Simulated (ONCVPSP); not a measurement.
# Germanium: generating and testing an ONCV potential

Task: generate the file, and judge it by its errors in other configurations, its logarithmic derivatives, its ghosts and its cutoff.

The numbers are computed with ONCVPSP 4.0.1.1 (patched build) (PBE, scalar-relativistic, spin-unpolarised reference atom).

## (1) The design

Typed settings, in words:

```json
{
  "element": "germanium (Ge, Z = 32)",
  "type": "optimised norm-conserving Vanderbilt (ONCV)",
  "frozen core": "[Ar] 3d10",
  "valence charge": "4",
  "reference configuration": "4s2 4p2",
  "partial waves": "4s: rc 1.75 bohr, ncon 3, nbas 7, qcut 4.3 1/bohr, 2 projectors, debl 3.7 Ha; 4p: rc 1.65 bohr, ncon 4, nbas 9, qcut 4.1 1/bohr, 3 projectors, debl 2.5 Ha",
  "local potential": "polynomial inside 1.45 bohr (lpopt 5, dvloc0 0 Ha)",
  "core correction": "not asked for"
}
```

An earlier all-electron run gives the scale for the radii.

All-electron outer shells of the reference configuration (PBE, scalar-relativistic, ld1.x):

| shell | level (eV) | outermost node (bohr) | outermost maximum (bohr) |
| --- | --- | --- | --- |
| 3p | -115.62 | 0.23 | 0.54 |
| 3d | -29.31 | – | 0.50 |
| 4s | -11.73 | 0.77 | 1.75 |
| 4p | -3.90 | 0.82 | 2.22 |

## (2) Generation

The input, Ge.dat:

```
# ATOM AND REFERENCE CONFIGURATION
# atsym  z   nc   nv     iexc    psfile
  Ge 32.00    6    2        4      upf
#
#   n    l    f
    1    0    2.00
    2    0    2.00
    2    1    6.00
    3    0    2.00
    3    1    6.00
    3    2   10.00
    4    0    2.00
    4    1    2.00
#
# PSEUDOPOTENTIAL AND OPTIMIZATION
# lmax
    1
#
#   l,   rc,      ep,       ncon, nbas, qcut
    0    1.75    0.00    3    7    4.30
    1    1.65    0.00    4    9    4.10
#
# LOCAL POTENTIAL
# lloc, lpopt,  rc(5),   dvloc0
    4    5    1.45    0.00
#
# VANDERBILT-KLEINMAN-BYLANDER PROJECTORs
# l, nproj, debl
    0    2    3.70
    1    3    2.50
#
# MODEL CORE CHARGE
# icmod, fcfact, rcfact
    0    0.00    0.00
#
# LOG DERIVATIVE ANALYSIS
# epsh1, epsh2, depsh
   -2.00    5.00    0.02
#
# OUTPUT GRID
# rlmax, drl
    6.00    0.01
#
# TEST CONFIGURATIONS
# ncnf
    4
# nvcnf
#   n    l    f
    2
    4    0    2.00
    4    1    1.00
#
    2
    4    0    2.00
    4    1    0.00
#
    2
    4    0    1.00
    4    1    0.00
#
    2
    4    0    1.00
    4    1    3.00
#
```

Launch:

```sh
$ oncvpsp.x < Ge.dat > Ge.out
```

The output, Ge.out (without the consistency checks and plot data):

```text
ONCVPSP  (Optimized Norm-Conservinng Vanderbilt PSeudopotential)
scalar-relativistic version 4.0.1.1, modified

#   n    l    f        energy (Ha)
    1    0    2.00    -4.0281571E+02
    2    0    2.00    -5.0412488E+01
    2    1    6.00    -4.4051811E+01
    3    0    2.00    -6.1919266E+00
    3    1    6.00    -4.2489733E+00
    3    2   10.00    -1.0771536E+00
    4    0    2.00    -4.3112376E-01
    4    1    2.00    -1.4315416E-01

Reference configufation results
  iterations    25
  all-electron total energy (Ha)   -2.09883316D+03

Begin loop to  construct optimized pseudo wave functions
and semi-local pseudopoentials for all angular momenta

   Wellstate for l =  0  n =  6
     eigenvalue =   3.2689
     asymptotic potential =   3.7689
     half-point radius =  3.1043

Calculating optimized projector #   1

 for l=   0

    Fraction of norm inside rc  0.363316
    Optimizing pswf for qcut=   4.30 a_B^-1,  ecut=   9.23 Ha
    Residual kinetic energy error=  2.86D-04 Ha

    Energy error per electron        Cutoff
         Ha          eV             Ha
         0.01000     0.27211        5.46
         0.00100     0.02721        7.93
         0.00010     0.00272       16.66
         0.00001     0.00027       47.68

Calculating optimized projector #   2

 for l=   0

    Fraction of norm inside rc  0.108680
    Optimizing pswf for qcut=   4.30 a_B^-1,  ecut=   9.23 Ha
    Residual kinetic energy error=  7.84D-03 Ha

    Energy error per electron        Cutoff
         Ha          eV             Ha
         0.01000     0.27211        9.02
         0.00100     0.02721       15.03
         0.00010     0.00272       45.44
         0.00001     0.00027       58.00

   Wellstate for l =  1  n =  6
     eigenvalue =   2.3568
     asymptotic potential =   2.8568
     half-point radius =  3.8266

   Wellstate for l =  1  n =  7
     eigenvalue =   4.8568
     asymptotic potential =   5.3568
     half-point radius =  3.5252

Calculating optimized projector #   1

 for l=   1

    Fraction of norm inside rc  0.130195
    Optimizing pswf for qcut=   4.10 a_B^-1,  ecut=   8.42 Ha
    Residual kinetic energy error=  2.79D-04 Ha

    Energy error per electron        Cutoff
         Ha          eV             Ha
         0.01000     0.27211        1.86
         0.00100     0.02721        6.46
         0.00010     0.00272       11.02
         0.00001     0.00027       33.78

Calculating optimized projector #   2

 for l=   1

    Fraction of norm inside rc  0.114469
    Optimizing pswf for qcut=   4.10 a_B^-1,  ecut=   8.42 Ha
    Residual kinetic energy error=  8.24D-03 Ha

    Energy error per electron        Cutoff
         Ha          eV             Ha
         0.01000     0.27211        7.88
         0.00100     0.02721       87.38
         0.00010     0.00272      128.72
         0.00001     0.00027      163.01

Calculating optimized projector #   3

 for l=   1

    Fraction of norm inside rc  0.075199
    Optimizing pswf for qcut=   4.10 a_B^-1,  ecut=   8.42 Ha
    Residual kinetic energy error=  7.42D-02 Ha

    Energy error per electron        Cutoff
         Ha          eV             Ha
         0.01000     0.27211       24.80
         0.00100     0.02721       43.13
         0.00010     0.00272       99.36
         0.00001     0.00027      119.58

Construct Vanderbilt / Kleinmman-Bylander projectors

B matrix Hermiticity error, ll=   0
   1   2   -2.4478E-04

  Orthonormal projector coefficients  7.5711E+00  9.9744E-01

B matrix Hermiticity error, ll=   1
   1   2   -1.0319E-04
   1   3    1.9472E-04
   2   3    1.3121E-04

  Orthonormal projector coefficients -6.4321E+01  5.6640E+00  1.0331E+00

Pseudoatom total energy   -3.772866

Diagnostic tests using Vanderbilt-Kleinman-Bylander pseudopotentials
  1 or more projectors used as specified by nproj input data

   l    rcore       rmatch      e in        delta e   norm test  slope test

   0   1.7550704   1.8083582  -0.4311238   0.0000245   1.0000466   1.0008342
   0   1.7550704   1.8083582   3.2688762   0.0000083   1.0003878   1.0003878

   1   1.6531594   1.7033529  -0.1431542   0.0000022   1.0000250   1.0000186
   1   1.6531594   1.7033529   2.3568458   0.0000086   1.0002401   1.0002401
   1   1.6531594   1.7033529   4.8568458   0.0000395   1.0003097   1.0003097

 Testing for bound ghosts
   n   l    E NL Schr. Eq   E Basis Diag.   E Cutoff

   1   0       -0.431099       -0.425992     60.59

       1                      -17.341592    181.96  WARNING - GHOST(-)
   2   1       -0.143152       -0.102121    181.96

 Testing for highly-localized positive-energy ghosts
       l    <radius>/rc     E Basis Diag.   E Cutoff

       0        0.692193        4.823965     60.59  WARNING - GHOST(+)

Test configuration 0

   n   l     f        eae           eps        diff
   1   0  2.0000 -402.81570560
   2   0  2.0000  -50.41248757
   2   1  6.0000  -44.05181077
   3   0  2.0000   -6.19192659
   3   1  6.0000   -4.24897334
   3   2 10.0000   -1.07715362
   4   0  2.0000   -0.43112376   -0.43109931    2.45D-05
   4   1  2.0000   -0.14315416   -0.14315200    2.17D-06

    Total energies and differences
      AE_ref= -2.09883316D+03  AE_tst= -2.09883316D+03  dif=  0.00D+00
      PS_ref= -3.77286579D+00  PS_tst= -3.77286579D+00  dif= -8.88D-16
      PSP excitation error=  8.88D-16

Test configuration 1

   n   l     f        eae           eps        diff
   1   0  2.0000 -403.15060002
   2   0  2.0000  -50.74465659
   2   1  6.0000  -44.38432619
   3   0  2.0000   -6.52362329
   3   1  6.0000   -4.58069972
   3   2 10.0000   -1.40818962
   4   0  2.0000   -0.72980429   -0.73036545   -5.61D-04
   4   1  1.0000   -0.41315242   -0.41338281   -2.30D-04

    Total energies and differences
      AE_ref= -2.09883316D+03  AE_tst= -2.09855959D+03  dif=  2.74D-01
      PS_ref= -3.77286579D+00  PS_tst= -3.49916980D+00  dif=  2.74D-01
      PSP excitation error= -1.26D-04

Test configuration 2

   n   l     f        eae           eps        diff
   1   0  2.0000 -403.55957955
   2   0  2.0000  -51.14734444
   2   1  6.0000  -44.78776752
   3   0  2.0000   -6.92516083
   3   1  6.0000   -4.98220147
   3   2 10.0000   -1.80786425
   4   0  2.0000   -1.07491036   -1.07554211   -6.32D-04

    Total energies and differences
      AE_ref= -2.09883316D+03  AE_tst= -2.09799220D+03  dif=  8.41D-01
      PS_ref= -3.77286579D+00  PS_tst= -2.93154824D+00  dif=  8.41D-01
      PSP excitation error= -3.64D-04

Test configuration 3

   n   l     f        eae           eps        diff
   1   0  2.0000 -404.08879965
   2   0  2.0000  -51.66384468
   2   1  6.0000  -45.30535013
   3   0  2.0000   -7.44173834
   3   1  6.0000   -5.49827965
   3   2 10.0000   -2.31871468
   4   0  1.0000   -1.48670540   -1.47590651    1.08D-02

    Total energies and differences
      AE_ref= -2.09883316D+03  AE_tst= -2.09671363D+03  dif=  2.12D+00
      PS_ref= -3.77286579D+00  PS_tst= -1.65595194D+00  dif=  2.12D+00
      PSP excitation error=  2.61D-03

Test configuration 4

   n   l     f        eae           eps        diff
   1   0  2.0000 -402.88231889
   2   0  2.0000  -50.47638987
   2   1  6.0000  -44.11572528
   3   0  2.0000   -6.25782971
   3   1  6.0000   -4.31469004
   3   2 10.0000   -1.14104686
   4   0  1.0000   -0.46624101   -0.46554819    6.93D-04
   4   1  3.0000   -0.16843102   -0.16854736   -1.16D-04

    Total energies and differences
      AE_ref= -2.09883316D+03  AE_tst= -2.09854017D+03  dif=  2.93D-01
      PS_ref= -3.77286579D+00  PS_tst= -3.48023799D+00  dif=  2.93D-01
      PSP excitation error=  3.56D-04
```

Run time: 3.2 s. Hardware: 1 thread of Neoverse-V2, shared host.

All-electron and pseudo partial waves u(r) = r·R(r), from the program's wave files:

| r (bohr) | 4s AE | 4s PS |
| --- | --- | --- |
| 0.088 | 0.1168 | 0.0101 |
| 0.175 | 0.1838 | 0.0222 |
| 0.262 | -0.0358 | 0.0381 |
| 0.350 | -0.2471 | 0.0601 |
| 0.438 | -0.3419 | 0.0893 |
| 0.525 | -0.3264 | 0.1262 |
| 0.612 | -0.2381 | 0.1709 |
| 0.700 | -0.1095 | 0.2235 |
| 0.788 | 0.0329 | 0.2819 |
| 0.875 | 0.1713 | 0.3435 |
| 0.962 | 0.2986 | 0.4068 |
| 1.050 | 0.4114 | 0.4704 |
| 1.138 | 0.5065 | 0.5317 |
| 1.225 | 0.5831 | 0.5883 |
| 1.312 | 0.6436 | 0.6392 |
| 1.400 | 0.6898 | 0.6830 |
| 1.487 | 0.7223 | 0.7173 |
| 1.575 | 0.7437 | 0.7415 |
| 1.662 | 0.7552 | 0.7547 |
| 1.750 | 0.7583 | 0.7582 |
| 1.838 | 0.7543 | 0.7543 |
| 1.925 | 0.7446 | 0.7446 |
| 2.012 | 0.7302 | 0.7302 |
| 2.100 | 0.7118 | 0.7118 |
| 2.188 | 0.6904 | 0.6904 |
| 2.275 | 0.6670 | 0.6669 |

## (3) The configuration tests of the same run

The tests as a table, with energies relative to 4s2 4p2.

```csv
valence configuration,charge,ΔE all-electron (eV),error AE − PS (meV)
4s2 4p1,+1,7.444,-3.4
4s2 4p0,+2,22.884,-9.9
4s1 4p0,+3,57.675,+71
4s1 4p3,0,7.972,+9.7
```

## (4) Logarithmic derivatives

Taken from the files of the generation run. The phase is arctan(r·R′/R) of the radial function R, unwrapped, with energies in Ha. A pole is an energy at which the radial function vanishes at the test radius. The pseudo phase is shifted by a multiple of π to meet the all-electron one at the reference energy. Levels narrower than the energy grid can be missing from the poles. The last column is the largest difference on the grid between −0.5 and +0.5 Ha.

```tsv
channel	radius (bohr)	reference (Ha)	poles AE	poles PS	window around the reference with phases within 0.05 rad (Ha)	largest difference near zero (rad)
s	1.78	-0.43	1.92	1.91, 4.94	below 4.5	0.000
p	1.67	-0.14	3.46	3.46	the whole range	0.000
```

Phases (rad) along the scan:

| E (Ha) | s AE | s PS | p AE | p PS |
| --- | --- | --- | --- | --- |
| -1.98 | 0.957 | 0.954 | 1.101 | 1.096 |
| -1.62 | 0.772 | 0.769 | 1.017 | 1.014 |
| -1.26 | 0.437 | 0.434 | 0.894 | 0.892 |
| -0.90 | -0.121 | -0.122 | 0.699 | 0.698 |
| -0.54 | -0.691 | -0.691 | 0.377 | 0.377 |
| -0.18 | -1.041 | -1.041 | -0.101 | -0.101 |
| 0.18 | -1.236 | -1.236 | -0.589 | -0.590 |
| 0.54 | -1.353 | -1.354 | -0.927 | -0.927 |
| 0.90 | -1.433 | -1.433 | -1.132 | -1.132 |
| 1.26 | -1.491 | -1.492 | -1.261 | -1.262 |
| 1.62 | -1.538 | -1.538 | -1.349 | -1.349 |
| 1.98 | -1.578 | -1.578 | -1.413 | -1.413 |
| 2.34 | -1.614 | -1.615 | -1.463 | -1.463 |
| 2.70 | -1.650 | -1.650 | -1.503 | -1.503 |
| 3.06 | -1.687 | -1.687 | -1.537 | -1.537 |
| 3.42 | -1.730 | -1.730 | -1.567 | -1.567 |
| 3.78 | -1.781 | -1.782 | -1.596 | -1.596 |
| 4.14 | -1.851 | -1.858 | -1.624 | -1.624 |
| 4.50 | -1.954 | -2.007 | -1.652 | -1.652 |
| 4.86 | -2.130 | -4.050 | -1.683 | -1.683 |

## (5) Convergence and ghost test

From the same output: the cutoffs (Ha) at which the residual kinetic energy of the hardest occupied pseudo-wave falls to 1 and 0.1 mHa per electron are 7.9 Ha and 17 Ha.

The program's own ghost test: GHOST(-) flagged for p at -471.9 eV; GHOST(+) flagged for s at 131.3 eV.

Cutoff (Ha) at which the first wave of each channel reaches a given error (Ha per electron):

| error | s | p |
| --- | --- | --- |
| 1.0e-02 | 5.5 | 1.9 |
| 3.2e-03 | 6.8 | 2.9 |
| 1.0e-03 | 7.9 | 6.5 |
| 3.2e-04 | 9.4 | 8.3 |
| 1.0e-04 | 16.7 | 11.0 |
| 3.2e-05 | 39.3 | 19.6 |
| 1.0e-05 | 47.7 | 33.8 |

## (6) Summary of results

| quantity | value |
| --- | --- |
| cutoffs for 1 and 0.1 mHa per electron, occupied waves | 7.9 Ha and 17 Ha |
| bound ghosts | p at -471.89 eV |
| GHOST(+) flags | s at 131 eV |
| largest test error (AE − PS) | +71 meV, for 4s1 4p0 |
| largest phase difference near zero energy, channels read | 0.000 rad |

What this shows: It has a bound ghost (p), a state that the atom doesn't have, and that rules the file out. The worst unpolarised test, 4s1 4p0, is off by 71 meV on 57.7 eV; by total energies transferability rates as fair. That test lies far up in energy; among those under 40 eV, nearer to bonding, the largest error is 9.9 meV. It counts as soft on the atom, with 7.9 Ha needed at the looser tolerance. At the looser tolerance the 4s wave is the slowest; 4p needs 6 Ha. Near zero energy the phases of the channels with partial waves agree within 0.001 rad. The program also flags highly localised states, GHOST(+) (s). These are tests on the free atom; a crystal test is still owed.
